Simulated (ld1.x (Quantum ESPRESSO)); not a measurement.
# Fm, TM: a sweep of the radius of the model core, part 2 of 3

One potential is built and tested. Then the radius of the model core is changed, to learn what it costs or gains.

ld1.x (Quantum ESPRESSO) 7.5; first potential LDA (PZ), scalar-relativistic. Earlier steps stand in the parts before.

## Step 3: Configuration tests

Contents of Fm.test.in:

```
 &input
   title='Fm', zed=100., rel=1, dft='PZ', iswitch=2,
   config='[Rn] 5f11 6d1 7s2 7p0'
 /
 &test
   file_pseudo='Fm.UPF', nconf=10,
   configts(1)='5f11 6s2 6p6 6d1 7s2 7p0',
   configts(2)='5f12 6s2 6p6 6d0 7s2 7p0',
   configts(3)='5f12 6s2 6p6 6d0 7s1 7p0',
   configts(4)='5f12 6s2 6p6 6d0 7s0 7p0',
   configts(5)='5f10 6s2 6p6 6d0 7s0 7p0',
   configts(6)='5f12 6s2 6p6 6d0 7s1 7p1',
   configts(7)='5f12 6s2 6p6 6d1 7s0 7p0',
   configts(8)='5f12 6s2 6p6 6d0 7s0 7p2',
   configts(9)='5f11 6s2 6p6 6d1 7s2 7p0', lsdts(9)=1,
   configts(10)='5f12 6s2 6p6 6d0 7s2 7p0', lsdts(10)=1
 /
```

Command:

```
$ ld1.x < Fm.test.in > Fm.test.out
```

Fm.test.out, the pseudopotential blocks:

```text
     ---------------------- Testing the pseudopotential ----------------------

     Fm
     scalar relativistic calculation

     atomic number is100.00   valence charge is 22.00
     dft =PZ   lsd =0 sic =0 latt =0  beta=0.20 tr2=1.0E-14
     mesh =1297 r(mesh) =  98.97129 xmin = -7.00 dx = 0.01250

     n l     nl             e AE (Ry)        e PS (Ry)    De AE-PS (Ry)
     4 3     5F   1(11.00)       -0.72204       -0.72200       -0.00004
     1 0     6S   1( 2.00)       -4.74466       -4.74467        0.00001
     2 1     6P   1( 6.00)       -2.08511       -2.08511        0.00000
     3 2     6D   1( 1.00)       -0.13112       -0.13112       -0.00000
     2 0     7S   1( 2.00)       -0.37210       -0.35729       -0.01481  !
     3 1     7P   1( 0.00)       -0.08561       -0.08812        0.00251

     eps = 7.6E-15  iter = 18

     Etot =  -69433.274140 Ry,  -34716.637070 Ha, -944687.820468 eV
     Etotps =  -388.098003 Ry,    -194.049001 Ha,   -5280.342326 eV

     Ekin =     231.326582 Ry,     115.663291 Ha,    3147.358481 eV
     Encl =    -704.474800 Ry,    -352.237400 Ha,   -9584.867943 eV
     Ehrt =     301.648136 Ry,     150.824068 Ha,    4104.131975 eV
     Ecxc =    -103.583211 Ry,     -51.791606 Ha,   -1409.321383 eV
     (Ecc =     -61.061900 Ry,     -30.530950 Ha,    -830.789476 eV)
     Epseu=    -113.014709 Ry,     -56.507355 Ha,   -1537.643455 eV

     ---------------------- End of pseudopotential test ----------------------

     ---------------------- Testing the pseudopotential ----------------------

     Fm
     scalar relativistic calculation

     atomic number is100.00   valence charge is 22.00
     dft =PZ   lsd =0 sic =0 latt =0  beta=0.20 tr2=1.0E-14
     mesh =1297 r(mesh) =  98.97129 xmin = -7.00 dx = 0.01250

     n l     nl             e AE (Ry)        e PS (Ry)    De AE-PS (Ry)
     4 3     5F   1(12.00)       -0.37702       -0.37392       -0.00310
     1 0     6S   1( 2.00)       -4.43604       -4.43585       -0.00020
     2 1     6P   1( 6.00)       -1.84672       -1.84416       -0.00256
     3 2     6D   1( 0.00)       -0.04950       -0.05348        0.00397
     2 0     7S   1( 2.00)       -0.31331       -0.30571       -0.00760  !
     3 1     7P   1( 0.00)       -0.06511       -0.06839        0.00329

     eps = 9.7E-15  iter = 12

     Etot =  -69433.738031 Ry,  -34716.869016 Ha, -944694.132032 eV
     Etotps =  -388.554010 Ry,    -194.277005 Ha,   -5286.546620 eV
     dEtot_ae =      -0.463891 Ry
     dEtot_ps =      -0.456007 Ry,   Delta E=      -0.007884 Ry

     Ekin =     239.226172 Ry,     119.613086 Ha,    3254.837879 eV
     Encl =    -712.634543 Ry,    -356.317272 Ha,   -9695.886904 eV
     Ehrt =     307.976899 Ry,     153.988449 Ha,    4190.239171 eV
     Ecxc =    -104.295293 Ry,     -52.147647 Ha,   -1419.009754 eV
     (Ecc =     -61.061900 Ry,     -30.530950 Ha,    -830.789476 eV)
     Epseu=    -118.827244 Ry,     -59.413622 Ha,   -1616.727012 eV

     ---------------------- End of pseudopotential test ----------------------

     ---------------------- Testing the pseudopotential ----------------------

     Fm
     scalar relativistic calculation

     atomic number is100.00   valence charge is 22.00
     dft =PZ   lsd =0 sic =0 latt =0  beta=0.20 tr2=1.0E-14
     mesh =1297 r(mesh) =  98.97129 xmin = -7.00 dx = 0.01250

     n l     nl             e AE (Ry)        e PS (Ry)    De AE-PS (Ry)
     4 3     5F   1(12.00)       -0.88492       -0.88080       -0.00412
     1 0     6S   1( 2.00)       -4.94726       -4.94553       -0.00173
     2 1     6P   1( 6.00)       -2.35617       -2.35223       -0.00394
     3 2     6D   1( 0.00)       -0.47989       -0.49387        0.01398  !
     2 0     7S   1( 1.00)       -0.72703       -0.73034        0.00331
     3 1     7P   1( 0.00)       -0.38688       -0.41338        0.02650  !

     eps = 1.3E-16  iter = 12

     Etot =  -69433.222675 Ry,  -34716.611338 Ha, -944687.120263 eV
     Etotps =  -388.041131 Ry,    -194.020565 Ha,   -5279.568541 eV
     dEtot_ae =       0.051464 Ry
     dEtot_ps =       0.056872 Ry,   Delta E=      -0.005408 Ry

     Ekin =     239.444075 Ry,     119.722037 Ha,    3257.802599 eV
     Encl =    -701.524195 Ry,    -350.762098 Ha,   -9544.722920 eV
     Ehrt =     297.123474 Ry,     148.561737 Ha,    4042.570811 eV
     Ecxc =    -103.892594 Ry,     -51.946297 Ha,   -1413.530757 eV
     (Ecc =     -61.061900 Ry,     -30.530950 Ha,    -830.789476 eV)
     Epseu=    -119.191890 Ry,     -59.595945 Ha,   -1621.688273 eV

     ---------------------- End of pseudopotential test ----------------------

     ---------------------- Testing the pseudopotential ----------------------

     Fm
     scalar relativistic calculation

     atomic number is100.00   valence charge is 22.00
     dft =PZ   lsd =0 sic =0 latt =0  beta=0.20 tr2=1.0E-14
     mesh =1297 r(mesh) =  98.97129 xmin = -7.00 dx = 0.01250

     n l     nl             e AE (Ry)        e PS (Ry)    De AE-PS (Ry)
     4 3     5F   1(12.00)       -1.46633       -1.45970       -0.00663  !
     1 0     6S   1( 2.00)       -5.53364       -5.52815       -0.00549  !
     2 1     6P   1( 6.00)       -2.93772       -2.93079       -0.00693  !
     3 2     6D   1( 0.00)       -0.97448       -1.00732        0.03285  !
     2 0     7S   1( 0.00)       -1.16798       -1.20525        0.03727  !
     3 1     7P   1( 0.00)       -0.72749       -0.81921        0.09172  !

     eps = 5.1E-15  iter =  9

     Etot =  -69432.274701 Ry,  -34716.137351 Ha, -944674.222415 eV
     Etotps =  -387.076696 Ry,    -193.538348 Ha,   -5266.446739 eV
     dEtot_ae =       0.999438 Ry
     dEtot_ps =       1.021307 Ry,   Delta E=      -0.021868 Ry

     Ekin =     239.672433 Ry,     119.836217 Ha,    3260.909575 eV
     Encl =    -688.814724 Ry,    -344.407362 Ha,   -9371.801754 eV
     Ehrt =     285.235562 Ry,     142.617781 Ha,    3880.827521 eV
     Ecxc =    -103.439941 Ry,     -51.719970 Ha,   -1407.372092 eV
     (Ecc =     -61.061900 Ry,     -30.530950 Ha,    -830.789476 eV)
     Epseu=    -119.730026 Ry,     -59.865013 Ha,   -1629.009989 eV

     ---------------------- End of pseudopotential test ----------------------

     ---------------------- Testing the pseudopotential ----------------------

     Fm
     scalar relativistic calculation

     atomic number is100.00   valence charge is 22.00
     dft =PZ   lsd =0 sic =0 latt =0  beta=0.20 tr2=1.0E-14
     mesh =1297 r(mesh) =  98.97129 xmin = -7.00 dx = 0.01250

     n l     nl             e AE (Ry)        e PS (Ry)    De AE-PS (Ry)
     4 3     5F   1(10.00)       -3.80609       -3.78631       -0.01978  !
     1 0     6S   1( 2.00)       -7.77882       -7.76003       -0.01879  !
     2 1     6P   1( 6.00)       -4.99096       -4.98359       -0.00737  !
     3 2     6D   1( 0.00)       -2.61499       -2.62821        0.01322  !
     2 0     7S   1( 0.00)       -2.52894       -2.54709        0.01815  !
     3 1     7P   1( 0.00)       -1.84392       -1.98599        0.14206  !

     eps = 1.5E-15  iter = 10

     Etot =  -69427.070607 Ry,  -34713.535303 Ha, -944603.417104 eV
     Etotps =  -381.905743 Ry,    -190.952872 Ha,   -5196.092344 eV
     dEtot_ae =       6.203533 Ry
     dEtot_ps =       6.192259 Ry,   Delta E=       0.011273 Ry

     Ekin =     220.136087 Ry,     110.068044 Ha,    2995.104050 eV
     Encl =    -636.535027 Ry,    -318.267514 Ha,   -8660.500244 eV
     Ehrt =     242.322977 Ry,     121.161488 Ha,    3296.972058 eV
     Ecxc =    -100.432982 Ry,     -50.216491 Ha,   -1366.460331 eV
     (Ecc =     -61.061900 Ry,     -30.530950 Ha,    -830.789476 eV)
     Epseu=    -107.396798 Ry,     -53.698399 Ha,   -1461.207877 eV

     ---------------------- End of pseudopotential test ----------------------

     ---------------------- Testing the pseudopotential ----------------------

     Fm
     scalar relativistic calculation

     atomic number is100.00   valence charge is 22.00
     dft =PZ   lsd =0 sic =0 latt =0  beta=0.20 tr2=1.0E-14
     mesh =1297 r(mesh) =  98.97129 xmin = -7.00 dx = 0.01250

     n l     nl             e AE (Ry)        e PS (Ry)    De AE-PS (Ry)
     4 3     5F   1(12.00)       -0.52063       -0.50288       -0.01775  !
     1 0     6S   1( 2.00)       -4.58224       -4.56716       -0.01507  !
     2 1     6P   1( 6.00)       -1.99142       -1.97483       -0.01658  !
     3 2     6D   1( 0.00)       -0.14718       -0.14412       -0.00306
     2 0     7S   1( 1.00)       -0.40247       -0.38833       -0.01415  !
     3 1     7P   1( 1.00)       -0.12737       -0.12329       -0.00408

     eps = 7.1E-15  iter = 16

     Etot =  -69433.477713 Ry,  -34716.738856 Ha, -944690.590222 eV
     Etotps =  -388.303379 Ry,    -194.151689 Ha,   -5283.136608 eV
     dEtot_ae =      -0.203573 Ry
     dEtot_ps =      -0.205376 Ry,   Delta E=       0.001803 Ry

     Ekin =     239.454161 Ry,     119.727081 Ha,    3257.939834 eV
     Encl =    -709.811833 Ry,    -354.905917 Ha,   -9657.481979 eV
     Ehrt =     305.204325 Ry,     152.602163 Ha,    4152.516389 eV
     Ecxc =    -104.158153 Ry,     -52.079077 Ha,   -1417.143870 eV
     (Ecc =     -61.061900 Ry,     -30.530950 Ha,    -830.789476 eV)
     Epseu=    -118.991878 Ry,     -59.495939 Ha,   -1618.966981 eV

     ---------------------- End of pseudopotential test ----------------------

     ---------------------- Testing the pseudopotential ----------------------

     Fm
     scalar relativistic calculation

     atomic number is100.00   valence charge is 22.00
     dft =PZ   lsd =0 sic =0 latt =0  beta=0.20 tr2=1.0E-14
     mesh =1297 r(mesh) =  98.97129 xmin = -7.00 dx = 0.01250

     n l     nl             e AE (Ry)        e PS (Ry)    De AE-PS (Ry)
     4 3     5F   1(12.00)       -0.81919       -0.81519       -0.00399
     1 0     6S   1( 2.00)       -4.87770       -4.87442       -0.00328
     2 1     6P   1( 6.00)       -2.29115       -2.28541       -0.00573  !
     3 2     6D   1( 1.00)       -0.44073       -0.45757        0.01684  !
     2 0     7S   1( 0.00)       -0.69563       -0.70499        0.00936  !
     3 1     7P   1( 0.00)       -0.37007       -0.40066        0.03059  !

     eps = 9.8E-15  iter = 13

     Etot =  -69432.971724 Ry,  -34716.485862 Ha, -944683.705894 eV
     Etotps =  -387.798851 Ry,    -193.899426 Ha,   -5276.272164 eV
     dEtot_ae =       0.302416 Ry
     dEtot_ps =       0.299151 Ry,   Delta E=       0.003264 Ry

     Ekin =     239.703870 Ry,     119.851935 Ha,    3261.337297 eV
     Encl =    -703.061446 Ry,    -351.530723 Ha,   -9565.638282 eV
     Ehrt =     298.531940 Ry,     149.265970 Ha,    4061.733967 eV
     Ecxc =    -103.957058 Ry,     -51.978529 Ha,   -1414.407830 eV
     (Ecc =     -61.061900 Ry,     -30.530950 Ha,    -830.789476 eV)
     Epseu=    -119.016157 Ry,     -59.508079 Ha,   -1619.297315 eV

     ---------------------- End of pseudopotential test ----------------------

     ---------------------- Testing the pseudopotential ----------------------

     Fm
     scalar relativistic calculation

     atomic number is100.00   valence charge is 22.00
     dft =PZ   lsd =0 sic =0 latt =0  beta=0.20 tr2=1.0E-14
     mesh =1297 r(mesh) =  98.97129 xmin = -7.00 dx = 0.01250

     n l     nl             e AE (Ry)        e PS (Ry)    De AE-PS (Ry)
     4 3     5F   1(12.00)       -0.64710       -0.61461       -0.03248  !
     1 0     6S   1( 2.00)       -4.71140       -4.68145       -0.02994  !
     2 1     6P   1( 6.00)       -2.11831       -2.08821       -0.03010  !
     3 2     6D   1( 0.00)       -0.23233       -0.22357       -0.00877  !
     2 0     7S   1( 0.00)       -0.47451       -0.45562       -0.01889  !
     3 1     7P   1( 2.00)       -0.17160       -0.16376       -0.00784  !

     eps = 4.1E-16  iter = 17

     Etot =  -69433.188646 Ry,  -34716.594323 Ha, -944686.657272 eV
     Etotps =  -388.024647 Ry,    -194.012323 Ha,   -5279.344268 eV
     dEtot_ae =       0.085493 Ry
     dEtot_ps =       0.073356 Ry,   Delta E=       0.012137 Ry

     Ekin =     239.682280 Ry,     119.841140 Ha,    3261.043554 eV
     Encl =    -707.362734 Ry,    -353.681367 Ha,   -9624.160286 eV
     Ehrt =     302.840298 Ry,     151.420149 Ha,    4120.352156 eV
     Ecxc =    -104.055522 Ry,     -52.027761 Ha,   -1415.747494 eV
     (Ecc =     -61.061900 Ry,     -30.530950 Ha,    -830.789476 eV)
     Epseu=    -119.128969 Ry,     -59.564485 Ha,   -1620.832198 eV

     ---------------------- End of pseudopotential test ----------------------

     ---------------------- Testing the pseudopotential ----------------------

     Fm
     scalar relativistic calculation

     atomic number is100.00   valence charge is 22.00
     dft =PZ   lsd =1 sic =0 latt =0  beta=0.20 tr2=1.0E-14
     mesh =1297 r(mesh) =  98.97129 xmin = -7.00 dx = 0.01250

     n l     nl             e AE (Ry)        e PS (Ry)    De AE-PS (Ry)
     4 3     5F   1( 7.00)       -0.77235       -0.77627        0.00393
     1 0     6S   1( 1.00)       -4.79012       -4.79423        0.00410
     2 1     6P   1( 3.00)       -2.12009       -2.12388        0.00379
     3 2     6D   1( 1.00)       -0.14783       -0.14647       -0.00136
     2 0     7S   1( 1.00)       -0.38533       -0.36777       -0.01756  !
     3 1     7P   1( 0.00)       -0.09094       -0.09284        0.00191
     4 3     5F   2( 4.00)       -0.64681       -0.64127       -0.00554  !
     1 0     6S   2( 1.00)       -4.67521       -4.66973       -0.00548  !
     2 1     6P   2( 3.00)       -2.02940       -2.02453       -0.00487
     3 2     6D   2( 0.00)       -0.10355       -0.10548        0.00192
     2 0     7S   2( 1.00)       -0.34989       -0.33894       -0.01094  !
     3 1     7P   2( 0.00)       -0.07546       -0.07934        0.00388

     eps = 4.3E-15  iter = 14

     Etot =  -69433.379339 Ry,  -34716.689670 Ha, -944689.251784 eV
     Etotps =  -388.209538 Ry,    -194.104769 Ha,   -5281.859835 eV
     dEtot_ae =      -0.105200 Ry
     dEtot_ps =      -0.111535 Ry,   Delta E=       0.006335 Ry

     Ekin =     231.472595 Ry,     115.736297 Ha,    3149.345088 eV
     Encl =    -704.730156 Ry,    -352.365078 Ha,   -9588.342234 eV
     Ehrt =     301.863727 Ry,     150.931863 Ha,    4107.065228 eV
     Ecxc =    -103.715511 Ry,     -51.857755 Ha,   -1411.121413 eV
     (Ecc =     -61.061900 Ry,     -30.530950 Ha,    -830.789476 eV)
     Epseu=    -113.100192 Ry,     -56.550096 Ha,   -1538.806503 eV

     ---------------------- End of pseudopotential test ----------------------

     ---------------------- Testing the pseudopotential ----------------------

     Fm
     scalar relativistic calculation

     atomic number is100.00   valence charge is 22.00
     dft =PZ   lsd =1 sic =0 latt =0  beta=0.20 tr2=1.0E-14
     mesh =1297 r(mesh) =  98.97129 xmin = -7.00 dx = 0.01250

     n l     nl             e AE (Ry)        e PS (Ry)    De AE-PS (Ry)
     4 3     5F   1( 7.00)       -0.41266       -0.41222       -0.00044
     1 0     6S   1( 1.00)       -4.46878       -4.47123        0.00245
     2 1     6P   1( 3.00)       -1.86942       -1.86943        0.00002
     3 2     6D   1( 0.00)       -0.05381       -0.05786        0.00406
     2 0     7S   1( 1.00)       -0.31618       -0.30819       -0.00799  !
     3 1     7P   1( 0.00)       -0.06581       -0.06930        0.00349
     4 3     5F   2( 5.00)       -0.33714       -0.33099       -0.00615  !
     1 0     6S   2( 1.00)       -4.39962       -4.39653       -0.00309
     2 1     6P   2( 3.00)       -1.82183       -1.81651       -0.00532  !
     3 2     6D   2( 0.00)       -0.04515       -0.04907        0.00392
     2 0     7S   2( 1.00)       -0.31033       -0.30314       -0.00719  !
     3 1     7P   2( 0.00)       -0.06443       -0.06747        0.00304

     eps = 6.4E-15  iter = 17

     Etot =  -69433.775794 Ry,  -34716.887897 Ha, -944694.645829 eV
     Etotps =  -388.594632 Ry,    -194.297316 Ha,   -5287.099306 eV
     dEtot_ae =      -0.501655 Ry
     dEtot_ps =      -0.496629 Ry,   Delta E=      -0.005026 Ry

     Ekin =     239.306368 Ry,     119.653184 Ha,    3255.929011 eV
     Encl =    -712.672755 Ry,    -356.336378 Ha,   -9696.406802 eV
     Ehrt =     308.003370 Ry,     154.001685 Ha,    4190.599331 eV
     Ecxc =    -104.342632 Ry,     -52.171316 Ha,   -1419.653837 eV
     (Ecc =     -61.061900 Ry,     -30.530950 Ha,    -830.789476 eV)
     Epseu=    -118.888982 Ry,     -59.444491 Ha,   -1617.567009 eV

     ---------------------- End of pseudopotential test ----------------------
```

The tests as a table, with energies relative to 5f11 6s2 6p6 6d1 7s2 7p0. Spin-polarised rows fill open shells by Hund's rule and count from the unpolarised reference.

```tsv
valence configuration	charge	ΔE all-electron (eV)	error AE − PS (meV)
5f12 6s2 6p6 6d0 7s2 7p0	0	-6.312	-107
5f12 6s2 6p6 6d0 7s1 7p0	+1	0.700	-74
5f12 6s2 6p6 6d0 7s0 7p0	+2	13.598	-298
5f10 6s2 6p6 6d0 7s0 7p0	+4	84.403	+153
5f12 6s2 6p6 6d0 7s1 7p1	0	-2.770	+25
5f12 6s2 6p6 6d1 7s0 7p0	+1	4.115	+44
5f12 6s2 6p6 6d0 7s0 7p2	0	1.163	+165
5f11 6s2 6p6 6d1 7s2 7p0 (spin-polarised)	0	-1.431	+86
5f12 6s2 6p6 6d0 7s2 7p0 (spin-polarised)	0	-6.825	-68
```

## Step 4: Logarithmic derivatives

Taken from the files of the generation run. The phase is arctan(r·u′/u) with u = r·R, unwrapped, with energies in Ry. A pole is an energy at which the radial function vanishes at the test radius. The pseudo phase is shifted by a multiple of π to meet the all-electron one at the reference energy. Levels narrower than the energy grid can be missing from the poles. The last column is the largest difference on the grid between −1 and +1 Ry.

| channel | radius (bohr) | reference (Ry) | poles AE | poles PS | window around the reference with phases within 0.05 rad (Ry) | largest difference near zero (rad) |
| --- | --- | --- | --- | --- | --- | --- |
| s | 2.65 | -4.74 | -4.69, 3.13 | -4.69, 3.49 | below -0.6 | 0.168 |
| p | 2.65 | -2.09 | -1.78 | -1.78, 4.31 | below 0.7 | 0.069 |
| d | 2.65 | -0.13 | 1.25 | 1.22 | below 3.1 | 0.003 |
| f | 2.65 | -0.72 | -0.65, 4.89 | -0.65 | below 1.5 | 0.009 |

Phases (rad) along the scan:

| E (Ry) | s AE | s PS | p AE | p PS |
| --- | --- | --- | --- | --- |
| -7.00 | 1.409 | 1.409 | 1.416 | 1.416 |
| -6.48 | 1.399 | 1.399 | 1.408 | 1.408 |
| -5.96 | 1.386 | 1.386 | 1.399 | 1.399 |
| -5.44 | 1.361 | 1.361 | 1.388 | 1.388 |
| -4.92 | 1.208 | 1.208 | 1.374 | 1.374 |
| -4.40 | -1.716 | -1.716 | 1.355 | 1.355 |
| -3.88 | -1.764 | -1.763 | 1.328 | 1.328 |
| -3.36 | -1.793 | -1.792 | 1.282 | 1.282 |
| -2.84 | -1.824 | -1.823 | 1.169 | 1.167 |
| -2.32 | -1.865 | -1.863 | 0.046 | 0.042 |
| -1.80 | -1.925 | -1.920 | -1.562 | -1.562 |
| -1.28 | -2.025 | -2.014 | -1.707 | -1.709 |
| -0.76 | -2.226 | -2.195 | -1.782 | -1.786 |
| -0.24 | -2.751 | -2.642 | -1.854 | -1.863 |
| 0.28 | -3.749 | -3.588 | -1.951 | -1.974 |
| 0.80 | -4.279 | -4.202 | -2.124 | -2.193 |
| 1.32 | -4.484 | -4.441 | -2.530 | -2.801 |
| 1.84 | -4.586 | -4.556 | -3.456 | -3.870 |
| 2.36 | -4.649 | -4.624 | -4.136 | -4.338 |
| 2.88 | -4.695 | -4.671 | -4.398 | -4.517 |
| 3.40 | -4.731 | -4.707 | -4.521 | -4.611 |
| 3.92 | -4.763 | -4.737 | -4.592 | -4.674 |
| 4.44 | -4.794 | -4.765 | -4.640 | -4.724 |
| 4.96 | -4.827 | -4.792 | -4.676 | -4.772 |

## Step 5: Plane-wave convergence, by spherical Bessel functions

This step uses the generator's waves and projectors in a separate script. Basis: spherical Bessel functions vanishing at 20 bohr, q² up to the cutoff; potential fixed at the reference.

All-electron valence levels (Ry): 6s -4.7447, 7s -0.3721, 6p -2.0851, 7p -0.0856, 6d -0.1311, 5f -0.7220. The lowest levels of each channel (Ry) by cutoff; the last column sums, over occupied levels, occupation times the distance from the level at 400 Ry. A positive value at high cutoff is not a bound level.

```
cutoff (Ry)     s #1     s #2     p #1     p #2     d #1     f #1  Σ f·Δε (mRy)
          8  -4.1800  -0.2854  -2.0083  -0.0797  -0.1100   0.0988       10784.0
         18  -4.6265  -0.3395  -2.0840  -0.0880  -0.1311   0.0988        9307.7
         35  -4.7200  -0.3541  -2.0851  -0.0881  -0.1311   0.0988        9084.3
         55  -4.7408  -0.3567  -2.0851  -0.0881  -0.1311   0.0987        9036.9
         80  -4.7436  -0.3571  -2.0851  -0.0881  -0.1311  -0.1280        6537.2
        120  -4.7447  -0.3573  -2.0851  -0.0881  -0.1311  -0.6601         680.9
        180  -4.7447  -0.3573  -2.0851  -0.0881  -0.1311  -0.7215           5.7
        200  -4.7447  -0.3573  -2.0851  -0.0881  -0.1311  -0.7219           1.4
        260  -4.7447  -0.3573  -2.0851  -0.0881  -0.1311  -0.7220           0.7
        350  -4.7447  -0.3573  -2.0851  -0.0881  -0.1311  -0.7220           0.1
        400  -4.7447  -0.3573  -2.0851  -0.0881  -0.1311  -0.7220           0.0
```

The sum stays within 10 mRy from 180 Ry and within 1 mRy from 260 Ry. The sum leaves out empty levels, which can need more. Ghost test: no level below the all-electron spectrum of its channel (s, p, d, f tested).

(Part 2 of 3 ends here.)

Run times: 11 timed runs behind this took 2.5 s of wall time each, on one thread (processor not recorded).
